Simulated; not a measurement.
# In2S: from a guess to a relaxed structure, part 3 of 3

Where does this trial cell of In2S go when cell and atoms are let free?

DFT PBE, scalar-relativistic, plane waves, PAW. Earlier steps stand in the parts before.

## (4) Relaxation on the finer mesh

The end of the coarse run is made exact in the group found at a tolerance of 0.06 Å and reduced to its primitive cell.

File input.yaml:

```yaml
crystal:
  lattice:
    - [3.9366865002, 0.0, 0.0]
    - [0.0, 3.9366865002, 0.0]
    - [0.0, 0.0, 5.4589290407]
  atoms:
    - { symbol: In, position: [0.5, 0.0, 0.6627490137] }
    - { symbol: In, position: [0.0, 0.5, 0.3372509863] }
    - { symbol: S, position: [0.0, 0.0, 0.0] }
basis:
  ecutwfc: 420
kpoints:
  mp_grid: { grid: [12, 12, 8] }
hamiltonian:
  xc: pbe
scf:
  occupations: { method: gaussian, width: 0.1 }
output:
  forces: true
  stress: true
  eigenvalues: true
relax:
  adjacent_minimum: "off"
  f_tol: 0.01
  max_steps: 80
  cell: { stress_tol: 0.05 }
```

Launch:

```
$ dft run input.yaml --threads 1 --pin off --max-ram 2048MiB --backend cpu --events-out ev --progress --plain --runs-dir out
```

What it wrote, cut to the lines that bear on the results:

```text
Warning: RAYON_NUM_THREADS=1 ignored (pool sized by the plan → 1); use --threads N
[...]
Pseudopotentials: kind: paw
Pseudopotential: In, paw, valence charge 13, recommended cutoff 420 eV (normal), In.paw
Pseudopotential: S, paw, valence charge 6, recommended cutoff 420 eV (normal), S.paw
Functional definition: PBE
[...]
Crystal: 3 atoms, lattice volume = 84.600 Å³
[...]
  cell:  # Å, volume = 84.7241 Å³
    - [3.9451609647146886, 4.3177247681570356e-35, 8.290031554861509e-33]
    - [4.3177247681570356e-35, 3.9451609647146886, 0.0]
    - [1.1495630653051429e-32, 0.0, 5.443491313015042]
  atoms:
    - { symbol: In, position: [0.5, 6.681911775230489e-52, 0.6618436126092874] }
    - { symbol: In, position: [-1.1415276620770398e-33, 0.5, 0.3381563873907126] }
    - { symbol: S, position: [-1.14152766207704e-34, -2.5948913048840225e-85, -6.620359441702731e-20] }
```

Wall time 1.8 min (1 thread of Arm Neoverse V1, shared host); peak memory 0.47 GiB.

Step by step:

```
step  energy from step 1 (eV/cell)  largest force component (eV/Å)  pressure (GPa)  volume (Å³)
   1                        0.0000                          0.0207            0.07        84.60
   2                       -0.0002                          0.0133            0.00        84.64
   3                       -0.0002                          0.0007            0.00        84.72
   4                       -0.0002                          0.0007            0.00        84.72
```

Step 1 is the start. Step 4 repeats the geometry before it on a plane-wave basis chosen anew for that cell, so its energy need not be comparable with the rows above.

|  | before | after | change |
| --- | --- | --- | --- |
| a (Å) | 3.937 | 3.945 | +0.2 % |
| b (Å) | 3.937 | 3.945 | +0.2 % |
| c (Å) | 5.459 | 5.443 | -0.3 % |
| volume (Å³/atom) | 28.20 | 28.24 | +0.1 % |
| shortest distance (Å) | 2.695 | 2.698 | +0.1 % |
| space group (0.01 Å) | P-4m2 | P-4m2 | same |

Forces and stress were held to the start's 8 operations: a distortion of lower symmetry was not tested.

## (5) Results

What follows sums up all 3 parts. Changes of volume or cell count from the first structure of part 1.

| quantity | value |
| --- | --- |
| symmetry at the end (tolerance 0.05 Å) | space group P-4m2 (No. 115) |
| conventional cell | a = 3.945 Å, b = 3.945 Å, c = 5.443 Å, α = 90.00°, β = 90.00°, γ = 90.00° |
| volume | 28.24 Å³/atom |
| energy over the elements | -0.28 eV/atom |
| gap on the mesh | none (metal) |

**Reading.** The space group P-4m2 (No. 115) is kept, and the volume per atom grows by 35.7 % from the first guess. A negative formation energy is needed for stability but isn't enough; other structures and compounds were not set against it here. No finished test with a distortion of lower symmetry is shown, so the end may be a saddle point. Spin polarisation is off in the runs that give these values; a magnetic solution could lie lower.
